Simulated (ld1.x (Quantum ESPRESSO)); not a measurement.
# Cu: generating and testing an ultrasoft potential

Do these settings give a usable potential? It is generated, then checked for transferability, scattering, ghosts and hardness.

Program: ld1.x (Quantum ESPRESSO) 7.5. Reference atom: LDA (PW92), scalar-relativistic, spherical and spin-unpolarised. All values are calculated.

## Step 1: The atom and the settings

Typed settings, in words:

* element: copper (Cu, Z = 29)
* type: ultrasoft
* frozen core: [Ne] 3s2
* valence charge: 17
* reference configuration: 3p6 3d10 4s1 4p0
* partial waves: 4s (bound): rcut 2.05, rcutus 2.55 bohr; 4s channel at 1.6 Ry: rcut 2.05, rcutus 2.55 bohr; 3p (bound): rcut 1.20, rcutus 1.45 bohr; 4p (bound, empty): rcut 1.20, rcutus 1.45 bohr; 3d (bound): rcut 1.30, rcutus 1.55 bohr; 3d channel at 0.75 Ry: rcut 1.30, rcutus 1.55 bohr
* local potential: all-electron potential smoothed inside 1.20 bohr (lloc = -1)
* core correction: Bessel-smoothed model core, default radius (core density twice the valence density)
* augmentation charge: PSQ, inside the norm-conserving radii

The nodes and maxima of the atom's own shells, from an earlier all-electron run, set the scale for the radii.

All-electron outer shells of the reference configuration (LDA (PW92), scalar-relativistic, ld1.x):

```tsv
shell	level (eV)	outermost node (bohr)	outermost maximum (bohr)
2p	-916.43	–	0.16
3s	-114.15	0.29	0.61
3p	-72.03	0.26	0.62
3d	-5.32	–	0.60
4s	-4.86	0.89	2.24
4p	-0.78	0.98	3.52
```

## Step 2: Generating the potential

The input, Cu.in:

```
 &input
   title='Cu', zed=29., rel=1, dft='PW', iswitch=3,
   config='[Ar] 3d10 4s1 4p0',
   nld=3, rlderiv=2.75, eminld=-7.0, emaxld=5.0, deld=0.02
 /
 &inputp
   pseudotype=3, tm=.true., lloc=-1, rcloc=1.20,
   nlcc=.true., new_core_ps=.true.,
   which_augfun='PSQ', rmatch_augfun_nc=.true.,
   file_pseudopw='Cu.UPF', file_wfcaegen='ae.wfc', file_wfcncgen='nc.wfc', file_beta='beta', file_chi='chi', file_wfcusgen='us.wfc'
 /
6
4S  1  0   1.00   0.00  2.05  2.55  0.0
4S  1  0   0.00   1.60  2.05  2.55  0.0
3P  2  1   6.00   0.00  1.20  1.45  0.0
4P  3  1   0.00   0.00  1.20  1.45  0.0
3D  3  2  10.00   0.00  1.30  1.55  0.0
3D  3  2   0.00   0.75  1.30  1.55  0.0
 &test
   configts(1)='3p6 3d10 4s1 4p0'
 /
```

Run with:

```
ld1.x < Cu.in > Cu.out
```

The output, Cu.out (without the banner and most projector matrices):

```text
     Program LD1 v.7.5
     --------------------------- All-electron run ----------------------------

     Cu
     scalar relativistic calculation

     atomic number is 29.00
     dft =PW   lsd =0 sic =0 latt =0  beta=0.20 tr2=1.0E-14
     Exchange-correlation= PW
                           (   1   4   0   0   0   0   0)
     mesh =1199 r(mesh) = 100.25372 a.u. xmin = -7.00 dx = 0.01250
     1 Ry =  13.60569312 eV, c = 137.03599908

     n l     nl                  e(Ry)          e(Ha)          e(eV)
     1 0     1S 1( 2.00)      -649.2397      -324.6199     -8833.3565
     2 0     2S 1( 2.00)       -77.9374       -38.9687     -1060.3921
     2 1     2P 1( 6.00)       -67.3560       -33.6780      -916.4252
     3 0     3S 1( 2.00)        -8.3899        -4.1949      -114.1499
     3 1     3P 1( 6.00)        -5.2942        -2.6471       -72.0317
     3 2     3D 1(10.00)        -0.3913        -0.1957        -5.3240
     4 0     4S 1( 1.00)        -0.3571        -0.1785        -4.8581
     4 1     4P 1( 0.00)        -0.0574        -0.0287        -0.7816

     final scf error:  2.2E-16 reached in  23 iterations

     Etot =   -3304.526658 Ry,   -1652.263329 Ha,  -44960.375630 eV

     Ekin =    3352.277485 Ry,    1676.138742 Ha,   45610.058723 eV
     Encl =   -7962.292048 Ry,   -3981.146024 Ha, -108332.502157 eV
     Eh   =    1435.291357 Ry,     717.645679 Ha,   19528.133752 eV
     Exc  =    -129.803453 Ry,     -64.901727 Ha,   -1766.065949 eV

     normalization and overlap integrals

     s(1S/1S) =  1.000000  <r> =   0.0522  <r2> =    0.0037  r(max) =   0.0341
     s(2S/2S) =  1.000000  <r> =   0.2357  <r2> =    0.0655  r(max) =   0.1960
     s(2P/2P) =  1.000000  <r> =   0.2066  <r2> =    0.0524  r(max) =   0.1585
     s(3S/3S) =  1.000000  <r> =   0.7133  <r2> =    0.5890  r(max) =   0.6112
     s(3P/3P) =  1.000000  <r> =   0.7502  <r2> =    0.6671  r(max) =   0.6189
     s(3D/3D) =  1.000000  <r> =   1.0469  <r2> =    1.5705  r(max) =   0.5961
     s(4S/4S) =  1.000000  <r> =   2.8944  <r2> =    9.8876  r(max) =   2.2428
     s(4P/4P) =  1.000000  <r> =   4.8673  <r2> =   29.4081  r(max) =   3.5173

     ------------------------ End of All-electron run ------------------------

     --------------------- Generating US pseudopotential ---------------------

      Generating local potential from pseudized AE potential:
      Matching radius rcloc =   1.2000

      Local pseudo, rcloc= 1.200 Estimated cut-off energy=    17.33 Ry

      Computing core charge for nlcc:

       r > 0.33 : true rho core
      Core charge pseudized with two Bessel functions
      Integrated core pseudo-charge :   9.47
      Wfc-us  4S rcutus= 2.541  Estimated cut-off energy=     7.08 Ry
      Wfc-us  4S rcutus= 2.541  Estimated cut-off energy=    13.12 Ry
      Wfc-us  3P rcutus= 1.466  Estimated cut-off energy=    40.10 Ry
      Wfc-us  4P rcutus= 1.466  Estimated cut-off energy=    76.05 Ry
      Wfc-us  3D rcutus= 1.541  Estimated cut-off energy=    48.94 Ry
      Wfc-us  3D rcutus= 1.541  Estimated cut-off energy=    78.37 Ry

     Q pseudized with Bessel functions
     Expected ecutrho=     247.5187 due to l1=  2   l2=  2

     ------------------- End of pseudopotential generation -------------------

     [... the all-electron block is printed once more ...]


     Computing logarithmic derivative in   2.75653
     Computing logarithmic derivative in   2.75653
     Computing the partial wave expansion
     R is outside the sphere for l=    0 j= 0.00
     R is outside the sphere for l=    0 j= 0.00
     R is outside the sphere for l=    1 j= 0.00
     R is outside the sphere for l=    1 j= 0.00
     R is outside the sphere for l=    2 j= 0.00
     R is outside the sphere for l=    2 j= 0.00

     ---------------------- Testing the pseudopotential ----------------------

     Cu
     scalar relativistic calculation

     atomic number is 29.00   valence charge is 17.00
     dft =PW   lsd =0 sic =0 latt =0  beta=0.20 tr2=1.0E-14
     mesh =1199 r(mesh) = 100.25372 xmin = -7.00 dx = 0.01250

     n l     nl             e AE (Ry)        e PS (Ry)    De AE-PS (Ry)
     2 1     3P   1( 6.00)       -5.29423       -5.29423       -0.00000
     3 2     3D   1(10.00)       -0.39130       -0.39131        0.00000
     1 0     4S   1( 1.00)       -0.35707       -0.35707        0.00000
     3 1     4P   1( 0.00)       -0.05745       -0.05745       -0.00000

     eps = 7.8E-15  iter =  6

     Etot =   -3304.526658 Ry,   -1652.263329 Ha,  -44960.375630 eV
     Etotps =  -351.020590 Ry,    -175.510295 Ha,   -4775.878427 eV

     Ekin =      51.989390 Ry,      25.994695 Ha,     707.351684 eV
     Encl =    -671.040060 Ry,    -335.520030 Ha,   -9129.965124 eV
     Ehrt =     275.555408 Ry,     137.777704 Ha,    3749.122326 eV
     Ecxc =     -86.408175 Ry,     -43.204087 Ha,   -1175.643107 eV
     (Ecc =     -46.385504 Ry,     -23.192752 Ha,    -631.106932 eV)
     Epseu=      78.882846 Ry,      39.441423 Ha,    1073.255794 eV

     ---------------------- End of pseudopotential test ----------------------
```

It took 1.4 s on 1 thread, shared host. This counts the later configuration tests of the new file too.

All-electron and pseudo partial waves u(r) = r·R(r), from the program's wave files:

```
r (bohr)    4s AE   4s PS
   0.128   0.1383  0.0632
   0.255   0.0476  0.1252
   0.382  -0.1649  0.1856
   0.510  -0.2556  0.2443
   0.638  -0.2231  0.3000
   0.765  -0.1229  0.3519
   0.893   0.0035  0.4003
   1.020   0.1295  0.4440
   1.148   0.2450  0.4835
   1.275   0.3434  0.5179
   1.402   0.4245  0.5475
   1.530   0.4896  0.5725
   1.658   0.5395  0.5927
   1.785   0.5760  0.6081
   1.912   0.6013  0.6191
   2.040   0.6171  0.6258
   2.168   0.6250  0.6285
   2.295   0.6262  0.6271
   2.422   0.6220  0.6221
   2.550   0.6133  0.6133
   2.678   0.6010  0.6010
   2.805   0.5861  0.5861
   2.932   0.5690  0.5690
   3.060   0.5501  0.5501
   3.188   0.5300  0.5300
   3.315   0.5093  0.5093
```

## Step 3: Transferability test

The input, Cu.test.in:

```
 &input
   title='Cu', zed=29., rel=1, dft='PW', iswitch=2,
   config='[Ar] 3d10 4s1 4p0'
 /
 &test
   file_pseudo='Cu.UPF', nconf=10,
   configts(1)='3p6 3d10 4s1 4p0',
   configts(2)='3p6 3d10 4s0 4p0',
   configts(3)='3p6 3d9 4s0 4p0',
   configts(4)='3p6 3d8 4s0 4p0',
   configts(5)='3p6 3d10 4s0 4p1',
   configts(6)='3p6 3d9 4s1 4p1',
   configts(7)='3p5 3d10 4s1 4p0',
   configts(8)='3p6 3d10 4s0.5 4p0',
   configts(9)='3p6 3d10 4s1 4p0', lsdts(9)=1,
   configts(10)='3p6 3d9 4s0 4p0', lsdts(10)=1
 /
```

Run with:

```
ld1.x < Cu.test.in > Cu.test.out
```

Cu.test.out, the pseudopotential blocks, each with the warnings that came before it:

```text
     ---------------------- Testing the pseudopotential ----------------------

     Cu
     scalar relativistic calculation

     atomic number is 29.00   valence charge is 17.00
     dft =PW   lsd =0 sic =0 latt =0  beta=0.20 tr2=1.0E-14
     mesh =1199 r(mesh) = 100.25372 xmin = -7.00 dx = 0.01250

     n l     nl             e AE (Ry)        e PS (Ry)    De AE-PS (Ry)
     2 1     3P   1( 6.00)       -5.29423       -5.29423       -0.00000
     3 2     3D   1(10.00)       -0.39130       -0.39131        0.00000
     1 0     4S   1( 1.00)       -0.35707       -0.35707        0.00000
     3 1     4P   1( 0.00)       -0.05745       -0.05745       -0.00000

     eps = 7.8E-15  iter =  6

     Etot =   -3304.526658 Ry,   -1652.263329 Ha,  -44960.375630 eV
     Etotps =  -351.020590 Ry,    -175.510295 Ha,   -4775.878427 eV

     Ekin =      51.989390 Ry,      25.994695 Ha,     707.351684 eV
     Encl =    -671.040060 Ry,    -335.520030 Ha,   -9129.965124 eV
     Ehrt =     275.555408 Ry,     137.777704 Ha,    3749.122326 eV
     Ecxc =     -86.408175 Ry,     -43.204087 Ha,   -1175.643107 eV
     (Ecc =     -46.385504 Ry,     -23.192752 Ha,    -631.106932 eV)
     Epseu=      78.882846 Ry,      39.441423 Ha,    1073.255794 eV

     ---------------------- End of pseudopotential test ----------------------

     ---------------------- Testing the pseudopotential ----------------------

     Cu
     scalar relativistic calculation

     atomic number is 29.00   valence charge is 17.00
     dft =PW   lsd =0 sic =0 latt =0  beta=0.20 tr2=1.0E-14
     mesh =1199 r(mesh) = 100.25372 xmin = -7.00 dx = 0.01250

     n l     nl             e AE (Ry)        e PS (Ry)    De AE-PS (Ry)
     2 1     3P   1( 6.00)       -5.93485       -5.93279       -0.00206
     3 2     3D   1(10.00)       -1.02948       -1.02987        0.00039
     1 0     4S   1( 0.00)       -0.89312       -0.89518        0.00206
     3 1     4P   1( 0.00)       -0.48709       -0.48914        0.00205

     eps = 2.8E-15  iter =  9

     Etot =   -3303.907250 Ry,   -1651.953625 Ha,  -44951.948146 eV
     Etotps =  -350.400328 Ry,    -175.200164 Ha,   -4767.439337 eV
     dEtot_ae =       0.619409 Ry
     dEtot_ps =       0.620262 Ry,   Delta E=      -0.000853 Ry

     Ekin =      51.735408 Ry,      25.867704 Ha,     703.896081 eV
     Encl =    -660.410617 Ry,    -330.205308 Ha,   -8985.344189 eV
     Ehrt =     264.972089 Ry,     132.486045 Ha,    3605.128929 eV
     Ecxc =     -86.104510 Ry,     -43.052255 Ha,   -1171.511538 eV
     (Ecc =     -46.385504 Ry,     -23.192752 Ha,    -631.106932 eV)
     Epseu=      79.407302 Ry,      39.703651 Ha,    1080.391380 eV

     ---------------------- End of pseudopotential test ----------------------

     ---------------------- Testing the pseudopotential ----------------------

     Cu
     scalar relativistic calculation

     atomic number is 29.00   valence charge is 17.00
     dft =PW   lsd =0 sic =0 latt =0  beta=0.20 tr2=1.0E-14
     mesh =1199 r(mesh) = 100.25372 xmin = -7.00 dx = 0.01250

     n l     nl             e AE (Ry)        e PS (Ry)    De AE-PS (Ry)
     2 1     3P   1( 6.00)       -7.17158       -7.16627       -0.00532  !
     3 2     3D   1( 9.00)       -2.20390       -2.20036       -0.00355
     1 0     4S   1( 0.00)       -1.65698       -1.65844        0.00146
     3 1     4P   1( 0.00)       -1.13058       -1.13934        0.00876  !

     eps = 7.3E-15  iter = 11

     Etot =   -3302.313118 Ry,   -1651.156559 Ha,  -44930.258882 eV
     Etotps =  -348.807099 Ry,    -174.403550 Ha,   -4745.762349 eV
     dEtot_ae =       2.213540 Ry
     dEtot_ps =       2.213491 Ry,   Delta E=       0.000049 Ry

     Ekin =      51.432862 Ry,      25.716431 Ha,     699.779731 eV
     Encl =    -638.845979 Ry,    -319.422990 Ha,   -8691.942346 eV
     Ehrt =     246.158090 Ry,     123.079045 Ha,    3349.151437 eV
     Ecxc =     -85.077265 Ry,     -42.538632 Ha,   -1157.535155 eV
     (Ecc =     -46.385504 Ry,     -23.192752 Ha,    -631.106932 eV)
     Epseu=      77.525193 Ry,      38.762596 Ha,    1054.783983 eV

     ---------------------- End of pseudopotential test ----------------------

     BEWARE! Errors in PS-KS equations
     Warning: n=1, l=0 expected 0 nodes, found 4
     Warning: n=2, l=1 expected 0 nodes, found 1
     Warning: n=3, l=1 expected 1 nodes, found 2
     ---------------------- Testing the pseudopotential ----------------------

     Cu
     scalar relativistic calculation

     atomic number is 29.00   valence charge is 17.00
     dft =PW   lsd =0 sic =0 latt =0  beta=0.20 tr2=1.0E-14
     mesh =1199 r(mesh) = 100.25372 xmin = -7.00 dx = 0.01250

     n l     nl             e AE (Ry)        e PS (Ry)    De AE-PS (Ry)
     2 1     3P   1( 6.00)       -8.65320       -8.65320        0.00000
     3 2     3D   1( 8.00)       -3.61999       -3.83808        0.21810  !
     1 0     4S   1( 0.00)       -2.54454       -2.54454        0.00000
     3 1     4P   1( 0.00)       -1.91174       -1.91174        0.00000

     eps = 7.3E-21  iter =  4

     Etot =   -3299.419527 Ry,   -1649.709763 Ha,  -44890.889567 eV
     Etotps =  -129.009395 Ry,     -64.504697 Ha,   -1755.262237 eV
     dEtot_ae =       5.107131 Ry
     dEtot_ps =     222.011195 Ry,   Delta E=    -216.904064 Ry

     Ekin =     -82.623891 Ry,     -41.311945 Ha,   -1124.155305 eV
     Encl =       0.000000 Ry,       0.000000 Ha,       0.000000 eV
     Ehrt =       0.000000 Ry,       0.000000 Ha,       0.000000 eV
     Ecxc =     -46.385504 Ry,     -23.192752 Ha,    -631.106932 eV
     (Ecc =     -46.385504 Ry,     -23.192752 Ha,    -631.106932 eV)

     ---------------------- End of pseudopotential test ----------------------

     ---------------------- Testing the pseudopotential ----------------------

     Cu
     scalar relativistic calculation

     atomic number is 29.00   valence charge is 17.00
     dft =PW   lsd =0 sic =0 latt =0  beta=0.20 tr2=1.0E-14
     mesh =1199 r(mesh) = 100.25372 xmin = -7.00 dx = 0.01250

     n l     nl             e AE (Ry)        e PS (Ry)    De AE-PS (Ry)
     2 1     3P   1( 6.00)       -5.44964       -5.44797       -0.00166
     3 2     3D   1(10.00)       -0.54434       -0.54395       -0.00039
     1 0     4S   1( 0.00)       -0.46407       -0.46487        0.00080
     3 1     4P   1( 1.00)       -0.13615       -0.13606       -0.00009

     eps = 2.3E-15  iter = 11

     Etot =   -3304.213952 Ry,   -1652.106976 Ha,  -44956.121042 eV
     Etotps =  -350.707451 Ry,    -175.353726 Ha,   -4771.617955 eV
     dEtot_ae =       0.312706 Ry
     dEtot_ps =       0.313139 Ry,   Delta E=      -0.000432 Ry

     Ekin =      53.946457 Ry,      26.973228 Ha,     733.978935 eV
     Encl =    -668.581326 Ry,    -334.290663 Ha,   -9096.512348 eV
     Ehrt =     272.987022 Ry,     136.493511 Ha,    3714.177647 eV
     Ecxc =     -86.273708 Ry,     -43.136854 Ha,   -1173.813597 eV
     (Ecc =     -46.385504 Ry,     -23.192752 Ha,    -631.106932 eV)
     Epseu=      77.214104 Ry,      38.607052 Ha,    1050.551407 eV

     ---------------------- End of pseudopotential test ----------------------
```

6 tests gave no usable energy difference (3p6 3d8 4s0 4p0; 3p6 3d9 4s1 4p1; 3p5 3d10 4s1 4p0; 3p6 3d10 4s0.5 4p0); the test run stopped with "negative rho".

The tests as a table, with energies relative to 3p6 3d10 4s1 4p0.

```csv
valence configuration,charge,ΔE all-electron (eV),error AE − PS (meV)
3p6 3d10 4s0 4p0,+1,8.427,-12
3p6 3d9 4s0 4p0,+2,30.117,+0.7
3p6 3d10 4s0 4p1,0,4.255,-5.9
```

## Step 4: Does it scatter like the atom?

Taken from the files of the generation run. The phase is arctan(r·u′/u) with u = r·R, unwrapped, with energies in Ry. A pole is an energy at which the radial function vanishes at the test radius. The pseudo phase is shifted by a multiple of π to meet the all-electron one at the reference energy. Levels narrower than the energy grid can be missing from the poles. The last column is the largest difference on the grid between −1 and +1 Ry.

| channel | radius (bohr) | reference (Ry) | poles AE | poles PS | window around the reference with phases within 0.05 rad (Ry) | largest difference near zero (rad) |
| --- | --- | --- | --- | --- | --- | --- |
| s | 2.76 | -0.36 | 0.90 | -5.85, 0.90 | above -5.8 | 0.000 |
| p | 2.76 | -0.06 | -5.29, 1.87 | -5.29, 1.81 | below 3.0 | 0.004 |
| d | 2.76 | -0.39 | -0.31, 3.65 | -0.31, 3.66 | the whole range | 0.000 |

Phases (rad) along the scan:

```
E (Ry)    p AE    p PS    s AE    s PS
 -7.00   1.430   1.430   1.427   4.566
 -6.48   1.424   1.424   1.421   4.557
 -5.96   1.417   1.417   1.413   4.521
 -5.44   1.406   1.406   1.405   1.412
 -4.92  -1.738  -1.738   1.395   1.398
 -4.40  -1.750  -1.750   1.383   1.385
 -3.88  -1.762  -1.763   1.367   1.369
 -3.36  -1.778  -1.779   1.348   1.349
 -2.84  -1.799  -1.799   1.321   1.322
 -2.32  -1.827  -1.827   1.282   1.283
 -1.80  -1.867  -1.867   1.217   1.218
 -1.28  -1.933  -1.933   1.084   1.084
 -0.76  -2.061  -2.061   0.650   0.651
 -0.24  -2.414  -2.414  -0.814  -0.814
  0.28  -3.615  -3.617  -1.382  -1.382
  0.80  -4.382  -4.386  -1.550  -1.550
  1.32  -4.603  -4.609  -1.641  -1.641
  1.84  -4.708  -4.718  -1.716  -1.716
  2.36  -4.781  -4.800  -1.803  -1.803
  2.88  -4.848  -4.891  -1.942  -1.941
  3.40  -4.930  -5.059  -2.277  -2.270
  3.92  -5.066  -5.805  -3.336  -3.313
  4.44  -5.410  -7.405  -4.180  -4.172
  4.96  -6.555  -7.696  -4.434  -4.431
```

## Step 5: Cutoff and ghost test in a Bessel basis

A separate test, outside the generator: the pseudo-atom's Hamiltonian at the reference potential is diagonalised in spherical Bessel functions j_l(qr) that vanish at 20 bohr, with q² up to the cutoff.

All-electron valence levels (Ry): 4s -0.3571, 3p -5.2942, 4p -0.0575, 3d -0.3913. The lowest levels of each channel (Ry) by cutoff; the last column sums, over occupied levels, occupation times the distance from the level at 400 Ry. A positive value at high cutoff is not a bound level.

```
cutoff (Ry)     s #1     s #2     p #1     p #2     d #1    f #1  Σ f·Δε (mRy)
          8  -0.3570   0.0115  -4.0625  -0.0126   0.0650  0.1138       11953.7
         18  -1.4906  -0.3571  -5.1699  -0.0285  -0.1684  0.1138        2975.5
         35  -5.2226  -0.3571  -5.2920  -0.0375  -0.3816  0.1138         110.7
         50  -5.7774  -0.3571  -5.2935  -0.0506  -0.3907  0.1138          10.5
         55  -5.8152  -0.3571  -5.2937  -0.0542  -0.3907  0.1138           9.0
         80  -5.8611  -0.3571  -5.2942  -0.0570  -0.3912  0.1138           1.2
        100  -5.8646  -0.3571  -5.2942  -0.0573  -0.3913  0.1138           0.7
        120  -5.8648  -0.3571  -5.2942  -0.0573  -0.3913  0.1138           0.3
        400  -5.8649  -0.3571  -5.2942  -0.0574  -0.3913  0.1138           0.0
```

The sum stays within 10 mRy from 55 Ry and within 1 mRy from 100 Ry. The sum leaves out empty levels, which can need more. Ghost test: ghost state, bound below the all-electron valence or empty levels of the same l: s at -79.8 eV.

## Step 6: Results

```
                                                quantity                                             value
               cutoffs for 10 and 1 mRy, occupied levels                                  55 Ry and 100 Ry
                                            bound ghosts                                    s at -79.80 eV
                            largest test error (AE − PS)  -12 meV, for 3p6 3d10 4s0 4p0 (6 tests unsolved)
largest phase difference near zero energy, channels read                                         0.004 rad
         lowest eigenvalue of the overlap (Bessel basis)                                         0.002 (p)
               density cutoff estimated by the generator                                            248 Ry
```

In words: A bound ghost (s) makes it unfit for use: electrons can fall into a state that the atom doesn't have. The overlap operator is nearly singular (0.002). The worst unpolarised test, 3p6 3d10 4s0 4p0, is off by 12 meV on 8.4 eV; by total energies transferability rates as good where solved. Atomic tests can pass in spite of a ghost, since they solve only for the levels asked. The test run broke off, so later configurations gave nothing; the verdict rests on few tests. By its cutoff, 55 Ry for the looser tolerance, it is of middling hardness. Near zero energy the phases of the channels with partial waves agree within 0.004 rad. The pseudo curves have a pole with no partner nearby in the atom's: s at -5.85 Ry. These are tests on the free atom; a crystal test is still owed.
